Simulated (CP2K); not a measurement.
# InCNF2 (SMILES N#[C][In]([F])[F]): GFN2-xTB

What is the energy change on altering one bond length of InCNF2 at GFN2-xTB? 

Program for the calculation: CP2K 2026.2.

3 further runs of the same task are left out: 2 that didn't finish, 1 set aside as unsound or not needed. Runs told in other sessions of the task aren't counted.

**1. The molecule**

InCNF2 has 5 atoms, charge 0, and is taken as a singlet. As SMILES, `N#[C][In]([F])[F]`. The coordinates come from a PBE0-D4/def2-TZVP relaxation.

Bond lengths: N1–C2 1.152 Å, C2–In3 2.072 Å, In3–F4 1.919 Å, In3–F5 1.919 Å. Angles: N1–C2–In3 180.0°, C2–In3–F4 123.5°, C2–In3–F5 123.5°, F4–In3–F5 112.9°.

**2. A single-point energy at GFN2-xTB**

The input, job.inp:

```
&GLOBAL
  PROJECT job
  RUN_TYPE ENERGY
  PRINT_LEVEL MEDIUM
&END GLOBAL

&FORCE_EVAL
  METHOD QS
  &DFT
    CHARGE 0
    MULTIPLICITY 1
    # Quickstep
    &QS
      METHOD XTB
      EPS_DEFAULT 1.0E-10
      &XTB
        GFN_TYPE TBLITE
        &TBLITE
          METHOD GFN2
        &END TBLITE
        CHECK_ATOMIC_CHARGES F
      &END XTB
    &END QS
    &POISSON
      PERIODIC NONE
      POISSON_SOLVER ANALYTIC
    &END POISSON
    &SCF
      SCF_GUESS ATOMIC
      EPS_SCF 1.0E-06
      MAX_SCF 150
      ADDED_MOS 8
      &DIAGONALIZATION
        ALGORITHM STANDARD
      &END DIAGONALIZATION
      &MIXING
        METHOD DIRECT_P_MIXING
        ALPHA 0.4
      &END MIXING
      &SMEAR ON
        METHOD FERMI_DIRAC
        ELECTRONIC_TEMPERATURE [K] 300
      &END SMEAR
    &END SCF
    &PRINT
      &MOMENTS
        PERIODIC F
        REFERENCE COM
        MAX_MOMENT 1
      &END MOMENTS
      &MO ON
        ENERGIES T
        OCCUPATION_NUMBERS T
        NDIGITS 6
        &EACH
          QS_SCF 0
        &END EACH
        ADD_LAST NUMERIC
      &END MO
      &HIRSHFELD OFF
      &END HIRSHFELD
    &END PRINT
  &END DFT
  # atoms, cell and kinds
  &SUBSYS
    &CELL
      ABC [angstrom] 13.2 13.8 13
      PERIODIC NONE
    &END CELL
    &COORD
      N      1.298000    -1.592200     1.589600
      C      0.724900    -0.890300     0.878600
      In    -0.306000     0.372300    -0.400300
      F     -1.872100    -0.154800    -1.375500
      F      0.205100     2.191400    -0.733700
    &END COORD
    &TOPOLOGY
      &CENTER_COORDINATES
      &END CENTER_COORDINATES
    &END TOPOLOGY
  &END SUBSYS
&END FORCE_EVAL
```

The run is started by

```console
$ OMP_NUM_THREADS=1 cp2k.psmp job.inp > job.out
```

The log of the run:

```text
CP2K| version string:                                       CP2K version 2026.2
[...]
 GLOBAL| Method name                                                        CP2K
[...]
 GLOBAL| Run type                                                         ENERGY
[...]
                             - Atoms:                                          5
[...]
                             - Spherical basis functions:                     25
[...]
 Number of electrons:                                                         26
[...]
  *** SCF run converged in    15 steps ***
[...]
  Fermi energy:                                                -0.40603955879389
[...]
 TB_DIPOLE| Moment [Debye]          1.44801623      -1.77327119       1.79608314
 TB_DIPOLE| Derivative [a.u.]       0.00000000       0.00000000       0.00000000
[...]
 ENERGY| Total FORCE_EVAL ( QS ) energy [hartree]            -15.740538392701794
[...]
```

It took 0.3 s on 1 thread of Arm Neoverse V1, shared host.

**3. The distorted shape**

The input, run.inp:

```
&GLOBAL
 PROJECT_NAME run
 RUN_TYPE ENERGY
 PRINT_LEVEL MEDIUM
&END GLOBAL

&FORCE_EVAL
 METHOD Quickstep
 &DFT
  ! Quickstep
  &QS
   METHOD XTB
   EPS_DEFAULT 1.0E-10
   &XTB
    GFN_TYPE TBLITE
    &TBLITE
     METHOD GFN2
    &END TBLITE
    CHECK_ATOMIC_CHARGES F
   &END XTB
  &END QS
  &POISSON
   PERIODIC NONE
   POISSON_SOLVER ANALYTIC
  &END POISSON
  ! SCF settings
  &SCF
   SCF_GUESS ATOMIC
   EPS_SCF 1.0E-06
   MAX_SCF 150
   ADDED_MOS 8
   &DIAGONALIZATION
    ALGORITHM STANDARD
   &END DIAGONALIZATION
   &MIXING
    METHOD DIRECT_P_MIXING
    ALPHA 0.4
   &END MIXING
   &SMEAR ON
    METHOD FERMI_DIRAC
    ELECTRONIC_TEMPERATURE [K] 300
   &END SMEAR
  &END SCF
  &PRINT
   &MOMENTS
    PERIODIC F
    REFERENCE COM
    MAX_MOMENT 1
   &END MOMENTS
   &MO ON
    ENERGIES T
    OCCUPATION_NUMBERS T
    NDIGITS 6
    &EACH
     QS_SCF 0
    &END EACH
    ADD_LAST NUMERIC
   &END MO
   &HIRSHFELD OFF
   &END HIRSHFELD
  &END PRINT
 &END DFT
 &SUBSYS
  ! vacuum box
  &CELL
   ABC 13.3 14 13.2
   PERIODIC NONE
  &END CELL
  &COORD
   N      1.469914    -1.802751     1.802881
   C      0.724900    -0.890300     0.878600
   In    -0.306000     0.372300    -0.400300
   F     -1.872100    -0.154800    -1.375500
   F      0.205100     2.191400    -0.733700
  &END COORD
  &TOPOLOGY
   &CENTER_COORDINATES
   &END CENTER_COORDINATES
  &END TOPOLOGY
 &END SUBSYS
&END FORCE_EVAL
```

The run is started by

```console
$ OMP_NUM_THREADS=1 cp2k.psmp -i run.inp > run.out 2>&1
```

The log of the run:

```text
CP2K| version string:                                       CP2K version 2026.2
[...]
 GLOBAL| Method name                                                        CP2K
[...]
 GLOBAL| Run type                                                         ENERGY
[...]
                             - Atoms:                                          5
[...]
                             - Spherical basis functions:                     25
[...]
 Number of electrons:                                                         26
[...]
  *** SCF run converged in    30 steps ***
[...]
  Fermi energy:                                                -0.42754406601744
[...]
 TB_DIPOLE| Moment [Debye]          1.14419944      -1.40118557       1.41920059
 TB_DIPOLE| Derivative [a.u.]       0.00000000       0.00000000       0.00000000
[...]
 ENERGY| Total FORCE_EVAL ( QS ) energy [hartree]            -15.593853293525328
[...]
```

It took 0.32 s on 1 thread of Arm Neoverse V1, shared host.

**4. Summary of results**

At GFN2-xTB:

| quantity | value |
| --- | --- |
| first shape: total energy | -15.74054 Eh |
| first shape: dipole moment (from atomic charges alone) | 2.91 D |
| first shape: HOMO energy | -13.43 eV |
| first shape: LUMO energy | -10.15 eV |
| first shape: HOMO–LUMO gap | 3.28 eV |
| first shape: dispersion energy | -6.29 kJ/mol |
| distorted shape: total energy | -15.59385 Eh |
| distorted shape: dipole moment (from atomic charges alone) | 2.30 D |
| distorted shape: HOMO energy | -13.72 eV |
| distorted shape: LUMO energy | -10.74 eV |
| distorted shape: HOMO–LUMO gap | 2.99 eV |
| distorted shape: dispersion energy | -6.17 kJ/mol |
| energy change with the N1–C2 bond stretched from 1.152 to 1.497 Å | 3.992 eV |

What this shows: With the N1–C2 bond stretched from 1.152 to 1.497 Å the energy rises by 3.99 eV (92 kcal/mol). The first shape isn't relaxed at this level, so the change isn't measured from a minimum. The dipole (first shape) comes from point charges on the atoms alone, without atomic dipoles, so it is partial. The dipole (distorted shape) comes from point charges on the atoms alone, without atomic dipoles, so it is partial.
